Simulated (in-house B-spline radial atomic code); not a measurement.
**Cm¹⁹⁺: excited configurations in jj coupling**

How much energy does it take to promote electrons of Cm¹⁹⁺ to other shells? Each configuration is solved by itself and compared with the reference.

The numbers are computed with in-house B-spline radial atomic code version 1 (Dirac-Hartree-Fock, average of configuration, Fermi nucleus, basis-set limit), except any that are marked as measured or tabulated.

### Step 1. The atom as given

| Property | Result |
| --- | --- |
| element | curium (Z = 96) |
| charge | +19 |
| electrons | 77 |
| configuration | 1s2 2s2 2p6 3s2 3p6 3d10 4s2 4p6 4d10 4f14 5s2 5p6 5d-4 5d+5 |
| Hamiltonian | Dirac-Coulomb |
| nucleus | Fermi, rms radius 5.815 fm |

In configurations, a minus sign after the shell means j = l − 1/2 and a plus sign j = l + 1/2; the count of electrons follows.

Settings, as recorded:

```ini
Z = 96
electrons = 77.0
configuration = 1s2 2s2 2p6 3s2 3p6 3d10 4s2 4p6 4d10 4f14 5s2 5p6 5d-4 5d+5
hamiltonian = dirac
method = hf
spin_polarised = False
nucleus = fermi
rms_radius = 5.815319278795736
mass_number = 247
atomic_mass = 247.070352678
speed_of_light = 137.035999084
```

This reference run was done before. Its total energy is -31213.363924 hartree, and its levels are (the highest eight at most):

| orbital | occupation | energy (eV) | <r> (bohr) |
| --- | --- | --- | --- |
| 4d5/2 | 6 | -1285.26 | 0.3375 |
| 4f5/2 | 6 | -903.42 | 0.3223 |
| 4f7/2 | 8 | -888.49 | 0.3273 |
| 5s1/2 | 2 | -780.76 | 0.6069 |
| 5p1/2 | 2 | -704.30 | 0.6241 |
| 5p3/2 | 4 | -622.89 | 0.6882 |
| 5d3/2 | 4 | -504.02 | 0.7354 |
| 5d5/2 | 5 | -490.70 | 0.7554 |

### Step 2. Run with 1s2 2s2 2p6 3s2 3p6 3d10 4s2 4p6 4d10 4f14 5s2 5p-1 5p+4 5d-4 5d+5 7f+1

The settings differ from step 1 so:

```diff
@@ -2,3 +2,3 @@
 electrons = 77.0
-configuration = 1s2 2s2 2p6 3s2 3p6 3d10 4s2 4p6 4d10 4f14 5s2 5p6 5d-4 5d+5
+configuration = 1s2 2s2 2p6 3s2 3p6 3d10 4s2 4p6 4d10 4f14 5s2 5p-1 5p+4 5d-4 5d+5 7f+1
 hamiltonian = dirac
```

Main fields of the result record, rounded:

```text
{
  "status": "converged",
  "iterations": 9,
  "energy [hartree]": {"total": -31193.0621363, "kinetic": 39070.3476149, "nuclear": -80116.2072633, "coulomb": 10338.6055796, "exact_exchange": -485.808067512},
  "breit [hartree]": {"gaunt": 49.04138, "retardation": -5.143251, "frequency_dependence": -1.23933},
  "qed [hartree]": {"self_energy": 40.85136, "uehling": -10.89568, "wichmann_kroll": 0.6077742},
  "recoil [hartree]": 0.03869897,
  "total_with_corrections [hartree]": -31119.8011853,
  "orbitals [hartree, bohr; first row names the columns]": [
    ["name", "occ", "eps", "<r>"],
    ["1s1/2", 2.0, -4763.9913, 0.012807],
    ["2s1/2", 2.0, -924.43535, 0.052881],
    ["2p1/2", 2.0, -892.36043, 0.042606],
    ["2p3/2", 4.0, -718.00873, 0.053357],
    ["3s1/2", 2.0, -251.46128, 0.13781],
    ["3p1/2", 2.0, -236.83842, 0.12926],
    ["3p3/2", 4.0, -195.82895, 0.14842],
    ["3d3/2", 4.0, -173.0784, 0.12784],
    ["3d5/2", 6.0, -165.01843, 0.13345],
    ["4s1/2", 2.0, -78.702775, 0.29792],
    ["4p1/2", 2.0, -71.956118, 0.29593],
    ["4p3/2", 4.0, -60.876711, 0.33127],
    ["4d3/2", 4.0, -50.229581, 0.32592],
    ["4d5/2", 6.0, -48.196912, 0.3371],
    ["4f5/2", 6.0, -34.158504, 0.32151],
    ["4f7/2", 8.0, -33.61979, 0.32663],
    ["5s1/2", 2.0, -29.371323, 0.60413],
    ["5p1/2", 1.0, -26.714597, 0.61996],
    ["5p3/2", 4.0, -23.6012, 0.68343],
    ["5d3/2", 4.0, -19.121551, 0.72961],
    ["5d5/2", 5.0, -18.722582, 0.74689],
    ["7f7/2", 1.0, -5.5212003, 2.444]
  ],
  "sum_r [bohr^k]": {"-1": 834.7503, "1": 26.9099, "2": 19.86031},
  "energy_minus_base [hartree]": 20.3017874,
  "energy_minus_base_with_corrections [hartree]": 20.2438091
}
```

Wall time 2 s (1 thread, shared host).

energy_minus_base is the energy less that of the reference run.

Radial density 4πr²n(r) and radial functions P(r) = rR(r):

| r (bohr) | 4πr²n | 5p3/2 | 5d5/2 | 7f7/2 |
| --- | --- | --- | --- | --- |
| 0.00159 | 50.29 | 0.0087 | 0.0001 | 0.0000 |
| 0.00250 | 80.80 | 0.0194 | 0.0003 | 0.0000 |
| 0.00393 | 117.3 | 0.0421 | 0.0010 | 0.0000 |
| 0.00618 | 146.7 | 0.0879 | 0.0035 | 0.0000 |
| 0.00971 | 150.1 | 0.1710 | 0.0116 | 0.0001 |
| 0.0153 | 133.9 | 0.2983 | 0.0368 | 0.0005 |
| 0.0240 | 148.8 | 0.4236 | 0.1043 | 0.0024 |
| 0.0377 | 187.3 | 0.3937 | 0.2538 | 0.0104 |
| 0.0593 | 159.6 | -0.0010 | 0.4775 | 0.0395 |
| 0.0931 | 173.0 | -0.5537 | 0.5473 | 0.1192 |
| 0.146 | 151.9 | -0.3039 | 0.0438 | 0.2547 |
| 0.230 | 124.3 | 0.7588 | -0.7446 | 0.3052 |
| 0.361 | 98.79 | 0.2808 | -0.3168 | 0.0071 |
| 0.568 | 41.28 | -1.3417 | 1.1218 | -0.4313 |
| 0.892 | 18.07 | -1.0281 | 1.1554 | -0.0506 |
| 1.40 | 1.028 | -0.1533 | 0.2683 | 0.5649 |
| 2.20 | 0.3544 | -0.0027 | 0.0095 | -0.5947 |
| 3.46 | 0.2243 | 0.0000 | 0.0000 | -0.4736 |
| 5.44 | 0.0002503 | 0.0000 | 0.0000 | -0.0158 |
| 8.55 | 5.000e-10 | 0.0000 | 0.0000 | 0.0000 |

On the record's full grid the radial density has clear maxima near r = 0.0077, 0.038, 0.12, 0.29, 2.8 bohr.

### Step 3. Run with 1s2 2s2 2p6 3s2 3p6 3d10 4s2 4p6 4d-4 4d+5 4f14 5s2 5p6 5d-4 5d+5 9f+1

The settings differ from step 2 so:

```diff
@@ -2,3 +2,3 @@
 electrons = 77.0
-configuration = 1s2 2s2 2p6 3s2 3p6 3d10 4s2 4p6 4d10 4f14 5s2 5p-1 5p+4 5d-4 5d+5 7f+1
+configuration = 1s2 2s2 2p6 3s2 3p6 3d10 4s2 4p6 4d-4 4d+5 4f14 5s2 5p6 5d-4 5d+5 9f+1
 hamiltonian = dirac
```

Result record:

```text
{
  "status": "converged",
  "iterations": 13,
  "energy [hartree]": {"total": -31169.5998698, "kinetic": 39058.9792335, "nuclear": -80021.0808708, "coulomb": 10275.7628229, "exact_exchange": -483.261055311},
  "breit [hartree]": {"gaunt": 49.05324, "retardation": -5.141181, "frequency_dependence": -1.23737},
  "qed [hartree]": {"self_energy": 40.8616, "uehling": -10.89938, "wichmann_kroll": 0.6080078},
  "recoil [hartree]": 0.03866431,
  "total_with_corrections [hartree]": -31096.3162954,
  "orbitals [hartree, bohr; first row names the columns]": [
    ["name", "occ", "eps", "<r>"],
    ["1s1/2", 2.0, -4765.0698, 0.012807],
    ["2s1/2", 2.0, -925.61223, 0.052879],
    ["2p1/2", 2.0, -893.57345, 0.042605],
    ["2p3/2", 4.0, -719.16333, 0.053354],
    ["3s1/2", 2.0, -252.52051, 0.13778],
    ["3p1/2", 2.0, -237.93994, 0.12921],
    ["3p3/2", 4.0, -196.86576, 0.14836],
    ["3d3/2", 4.0, -174.17888, 0.12778],
    ["3d5/2", 6.0, -166.05018, 0.13357],
    ["4s1/2", 2.0, -79.477629, 0.29732],
    ["4p1/2", 2.0, -72.830602, 0.29489],
    ["4p3/2", 4.0, -61.512265, 0.33045],
    ["4d3/2", 4.0, -51.031543, 0.32479],
    ["4d5/2", 5.0, -46.419517, 0.31965],
    ["4f5/2", 6.0, -34.970718, 0.31948],
    ["4f7/2", 8.0, -34.324186, 0.32437],
    ["5s1/2", 2.0, -29.90841, 0.60089],
    ["5p1/2", 2.0, -27.078491, 0.61679],
    ["5p3/2", 4.0, -23.983352, 0.67934],
    ["5d3/2", 4.0, -19.56565, 0.72235],
    ["5d5/2", 5.0, -21.590598, 0.75746],
    ["9f7/2", 1.0, -3.1033395, 4.5537]
  ],
  "sum_r [bohr^k]": {"-1": 833.7594, "1": 29.16861, "2": 36.53405},
  "energy_minus_base [hartree]": 43.7640539,
  "energy_minus_base_with_corrections [hartree]": 43.728699
}
```

It took 2.6 s on 1 thread, shared host.

### Step 4. 1s2 2s2 2p6 3s2 3p6 3d10 4s2 4p6 4d10 4f-5 4f+8 5s2 5p6 5d-3 5d+6 5f+1

The settings differ from step 3 so:

```diff
@@ -2,3 +2,3 @@
 electrons = 77.0
-configuration = 1s2 2s2 2p6 3s2 3p6 3d10 4s2 4p6 4d-4 4d+5 4f14 5s2 5p6 5d-4 5d+5 9f+1
+configuration = 1s2 2s2 2p6 3s2 3p6 3d10 4s2 4p6 4d10 4f-5 4f+8 5s2 5p6 5d-3 5d+6 5f+1
 hamiltonian = dirac
```

Result record:

```text
{
  "status": "converged",
  "iterations": 9,
  "energy [hartree]": {"total": -31193.3622984, "kinetic": 39081.1446682, "nuclear": -80130.44673, "coulomb": 10340.8919172, "exact_exchange": -484.952153787},
  "breit [hartree]": {"gaunt": 49.08532, "retardation": -5.150821, "frequency_dependence": -1.238789},
  "qed [hartree]": {"self_energy": 40.86545, "uehling": -10.89876, "wichmann_kroll": 0.607973},
  "recoil [hartree]": 0.0386648,
  "total_with_corrections [hartree]": -31120.053261,
  "orbitals [hartree, bohr; first row names the columns]": [
    ["name", "occ", "eps", "<r>"],
    ["1s1/2", 2.0, -4763.9201, 0.012807],
    ["2s1/2", 2.0, -924.53652, 0.052884],
    ["2p1/2", 2.0, -892.43791, 0.042608],
    ["2p3/2", 4.0, -718.11933, 0.053362],
    ["3s1/2", 2.0, -251.67742, 0.1378],
    ["3p1/2", 2.0, -237.03736, 0.12922],
    ["3p3/2", 4.0, -196.05252, 0.14841],
    ["3d3/2", 4.0, -173.20787, 0.1278],
    ["3d5/2", 6.0, -165.26257, 0.13344],
    ["4s1/2", 2.0, -78.710808, 0.29731],
    ["4p1/2", 2.0, -71.934958, 0.29494],
    ["4p3/2", 4.0, -60.826195, 0.33034],
    ["4d3/2", 4.0, -50.045799, 0.32542],
    ["4d5/2", 6.0, -48.157758, 0.33525],
    ["4f5/2", 5.0, -34.116618, 0.31935],
    ["4f7/2", 8.0, -33.638214, 0.32422],
    ["5s1/2", 2.0, -29.120417, 0.60226],
    ["5p1/2", 2.0, -26.176204, 0.61818],
    ["5p3/2", 4.0, -23.293962, 0.68206],
    ["5d3/2", 3.0, -18.78942, 0.72667],
    ["5d5/2", 6.0, -18.363645, 0.74691],
    ["5f7/2", 1.0, -13.375503, 0.85432]
  ],
  "sum_r [bohr^k]": {"-1": 834.8986, "1": 25.56402, "2": 14.24358},
  "energy_minus_base [hartree]": 20.0016254,
  "energy_minus_base_with_corrections [hartree]": 19.9917334
}
```

Wall time 1.7 s (1 thread, shared host).

### Step 5. Run with 1s2 2s2 2p6 3s2 3p6 3d10 4s2 4p6 4d10 4f-6 4f+7 5s2 5p6 5d-3 5d+6 7d+1

The settings differ from step 4 so:

```diff
@@ -2,3 +2,3 @@
 electrons = 77.0
-configuration = 1s2 2s2 2p6 3s2 3p6 3d10 4s2 4p6 4d10 4f-5 4f+8 5s2 5p6 5d-3 5d+6 5f+1
+configuration = 1s2 2s2 2p6 3s2 3p6 3d10 4s2 4p6 4d10 4f-6 4f+7 5s2 5p6 5d-3 5d+6 7d+1
 hamiltonian = dirac
```

Result record:

```text
{
  "status": "converged",
  "iterations": 9,
  "energy [hartree]": {"total": -31187.1679163, "kinetic": 39076.6123417, "nuclear": -80074.9015091, "coulomb": 10295.4309024, "exact_exchange": -484.309651267},
  "breit [hartree]": {"gaunt": 49.10485, "retardation": -5.151415, "frequency_dependence": -1.238761},
  "qed [hartree]": {"self_energy": 40.86482, "uehling": -10.89893, "wichmann_kroll": 0.6079828},
  "recoil [hartree]": 0.03867077,
  "total_with_corrections [hartree]": -31113.8407072,
  "orbitals [hartree, bohr; first row names the columns]": [
    ["name", "occ", "eps", "<r>"],
    ["1s1/2", 2.0, -4764.5024, 0.012807],
    ["2s1/2", 2.0, -925.1357, 0.052885],
    ["2p1/2", 2.0, -893.03314, 0.042609],
    ["2p3/2", 4.0, -718.71837, 0.053363],
    ["3s1/2", 2.0, -252.30478, 0.13781],
    ["3p1/2", 2.0, -237.71001, 0.12925],
    ["3p3/2", 4.0, -196.64911, 0.1484],
    ["3d3/2", 4.0, -173.92219, 0.12786],
    ["3d5/2", 6.0, -165.82142, 0.13339],
    ["4s1/2", 2.0, -79.330432, 0.29726],
    ["4p1/2", 2.0, -72.63313, 0.29486],
    ["4p3/2", 4.0, -61.406685, 0.33029],
    ["4d3/2", 4.0, -50.80094, 0.32514],
    ["4d5/2", 6.0, -48.68129, 0.33522],
    ["4f5/2", 6.0, -34.784802, 0.31902],
    ["4f7/2", 7.0, -34.208099, 0.32414],
    ["5s1/2", 2.0, -29.676427, 0.60079],
    ["5p1/2", 2.0, -26.742774, 0.61631],
    ["5p3/2", 4.0, -23.80477, 0.67932],
    ["5d3/2", 3.0, -19.317404, 0.72216],
    ["5d5/2", 6.0, -18.821919, 0.7422],
    ["7d5/2", 1.0, -6.6353439, 2.1519]
  ],
  "sum_r [bohr^k]": {"-1": 834.32, "1": 26.79299, "2": 18.46717},
  "energy_minus_base [hartree]": 26.1960074,
  "energy_minus_base_with_corrections [hartree]": 26.2042871
}
```

Wall time 2 s (1 thread, shared host).

### Step 6. 1s2 2s2 2p6 3s2 3p6 3d10 4s2 4p6 4d10 4f-5 4f+8 5s2 5p6 5d-4 5d+5 8f+1

The settings differ from step 5 so:

```diff
@@ -2,3 +2,3 @@
 electrons = 77.0
-configuration = 1s2 2s2 2p6 3s2 3p6 3d10 4s2 4p6 4d10 4f-6 4f+7 5s2 5p6 5d-3 5d+6 7d+1
+configuration = 1s2 2s2 2p6 3s2 3p6 3d10 4s2 4p6 4d10 4f-5 4f+8 5s2 5p6 5d-4 5d+5 8f+1
 hamiltonian = dirac
```

Result record:

```text
{
  "status": "converged",
  "iterations": 9,
  "energy [hartree]": {"total": -31184.5494027, "kinetic": 39073.9915027, "nuclear": -80056.3798822, "coulomb": 10282.0975954, "exact_exchange": -484.25861854},
  "breit [hartree]": {"gaunt": 49.09552, "retardation": -5.150968, "frequency_dependence": -1.238619},
  "qed [hartree]": {"self_energy": 40.86559, "uehling": -10.89897, "wichmann_kroll": 0.6079851},
  "recoil [hartree]": 0.03867019,
  "total_with_corrections [hartree]": -31111.2301948,
  "orbitals [hartree, bohr; first row names the columns]": [
    ["name", "occ", "eps", "<r>"],
    ["1s1/2", 2.0, -4764.6962, 0.012807],
    ["2s1/2", 2.0, -925.33399, 0.052885],
    ["2p1/2", 2.0, -893.24341, 0.042609],
    ["2p3/2", 4.0, -718.90858, 0.053363],
    ["3s1/2", 2.0, -252.49507, 0.1378],
    ["3p1/2", 2.0, -237.86086, 0.12922],
    ["3p3/2", 4.0, -196.86389, 0.1484],
    ["3d3/2", 4.0, -174.04425, 0.12778],
    ["3d5/2", 6.0, -166.0636, 0.13344],
    ["4s1/2", 2.0, -79.498726, 0.29724],
    ["4p1/2", 2.0, -72.739379, 0.29481],
    ["4p3/2", 4.0, -61.601229, 0.33024],
    ["4d3/2", 4.0, -50.856698, 0.32479],
    ["4d5/2", 6.0, -48.91788, 0.33554],
    ["4f5/2", 5.0, -34.914422, 0.31913],
    ["4f7/2", 8.0, -34.404683, 0.32391],
    ["5s1/2", 2.0, -29.836726, 0.60074],
    ["5p1/2", 2.0, -26.99288, 0.61686],
    ["5p3/2", 4.0, -23.915092, 0.67915],
    ["5d3/2", 4.0, -19.478106, 0.72266],
    ["5d5/2", 5.0, -18.977479, 0.74153],
    ["8f7/2", 1.0, -4.0586939, 3.419]
  ],
  "sum_r [bohr^k]": {"-1": 834.1271, "1": 28.04296, "2": 26.40952},
  "energy_minus_base [hartree]": 28.814521,
  "energy_minus_base_with_corrections [hartree]": 28.8147996
}
```

It took 2 s on 1 thread, shared host.

### Step 7. Run with 1s2 2s2 2p6 3s2 3p6 3d10 4s2 4p6 4d10 4f14 5s2 5p6 5d-3 5d+6

The settings differ from step 6 so:

```diff
@@ -2,3 +2,3 @@
 electrons = 77.0
-configuration = 1s2 2s2 2p6 3s2 3p6 3d10 4s2 4p6 4d10 4f-5 4f+8 5s2 5p6 5d-4 5d+5 8f+1
+configuration = 1s2 2s2 2p6 3s2 3p6 3d10 4s2 4p6 4d10 4f14 5s2 5p6 5d-3 5d+6
 hamiltonian = dirac
```

Result record:

```text
{
  "status": "converged",
  "iterations": 9,
  "energy [hartree]": {"total": -31212.8979669, "kinetic": 39098.5403522, "nuclear": -80233.7473856, "coulomb": 10411.108446, "exact_exchange": -488.799379427},
  "breit [hartree]": {"gaunt": 49.09357, "retardation": -5.149293, "frequency_dependence": -1.237778},
  "qed [hartree]": {"self_energy": 40.85747, "uehling": -10.89749, "wichmann_kroll": 0.6079023},
  "recoil [hartree]": 0.03865156,
  "total_with_corrections [hartree]": -31139.5849407,
  "orbitals [hartree, bohr; first row names the columns]": [
    ["name", "occ", "eps", "<r>"],
    ["1s1/2", 2.0, -4762.8195, 0.012807],
    ["2s1/2", 2.0, -923.37054, 0.052882],
    ["2p1/2", 2.0, -891.28836, 0.042606],
    ["2p3/2", 4.0, -716.95051, 0.053359],
    ["3s1/2", 2.0, -250.45894, 0.13782],
    ["3p1/2", 2.0, -235.85164, 0.12925],
    ["3p3/2", 4.0, -194.82847, 0.14844],
    ["3d3/2", 4.0, -172.05981, 0.12787],
    ["3d5/2", 6.0, -164.01841, 0.13346],
    ["4s1/2", 2.0, -77.75854, 0.29804],
    ["4p1/2", 2.0, -71.034628, 0.29575],
    ["4p3/2", 4.0, -59.942026, 0.33154],
    ["4d3/2", 4.0, -49.275306, 0.32687],
    ["4d5/2", 6.0, -47.273586, 0.33701],
    ["4f5/2", 6.0, -33.214011, 0.32215],
    ["4f7/2", 8.0, -32.681889, 0.32734],
    ["5s1/2", 2.0, -28.706787, 0.60681],
    ["5p1/2", 2.0, -25.798861, 0.62344],
    ["5p3/2", 4.0, -22.954757, 0.6881],
    ["5d3/2", 3.0, -18.521662, 0.73479],
    ["5d5/2", 6.0, -18.052274, 0.75542]
  ],
  "sum_r [bohr^k]": {"-1": 835.9746, "1": 25.21484, "2": 13.7752},
  "energy_minus_base [hartree]": 0.46595685,
  "energy_minus_base_with_corrections [hartree]": 0.460053643
}
```

It took 1.5 s on 1 thread, shared host.

### Step 8. The excitation energies

| net move | configuration | energy above the reference (eV) | with Breit, QED, recoil (eV) | largest <r> (bohr) |
| --- | --- | --- | --- | --- |
| 5d3/2 → 5d5/2 | 1s2 2s2 2p6 3s2 3p6 3d10 4s2 4p6 4d10 4f14 5s2 5p6 5d-3 5d+6 | 12.679 | 12.519 | 0.755 |
| 4f5/2, 5d3/2 → 5d5/2, 5f7/2 | 1s2 2s2 2p6 3s2 3p6 3d10 4s2 4p6 4d10 4f-5 4f+8 5s2 5p6 5d-3 5d+6 5f+1 | 544.27 | 544.00 | 0.854 |
| 5p1/2 → 7f7/2 | 1s2 2s2 2p6 3s2 3p6 3d10 4s2 4p6 4d10 4f14 5s2 5p-1 5p+4 5d-4 5d+5 7f+1 | 552.44 | 550.86 | 2.44 |
| 4f7/2, 5d3/2 → 5d5/2, 7d5/2 | 1s2 2s2 2p6 3s2 3p6 3d10 4s2 4p6 4d10 4f-6 4f+7 5s2 5p6 5d-3 5d+6 7d+1 | 712.83 | 713.05 | 2.15 |
| 4f5/2 → 8f7/2 | 1s2 2s2 2p6 3s2 3p6 3d10 4s2 4p6 4d10 4f-5 4f+8 5s2 5p6 5d-4 5d+5 8f+1 | 784.08 | 784.09 | 3.42 |
| 4d5/2 → 9f7/2 | 1s2 2s2 2p6 3s2 3p6 3d10 4s2 4p6 4d-4 4d+5 4f14 5s2 5p6 5d-4 5d+5 9f+1 | 1190.88 | 1189.92 | 4.55 |

The energies run from 12.679 eV (5d3/2 → 5d5/2) to 1190.88 eV (4d5/2 → 9f7/2). 5 of them lie more than 2 % above the ionisation threshold that Koopmans' theorem gives (490.70 eV), where such states can decay by emitting an electron. Two partly filled shells share a symmetry and can mix in the average, which may lower the energy, for: 4d5/2 → 9f7/2. These are averages over configurations, without correlation, not spectroscopic levels.
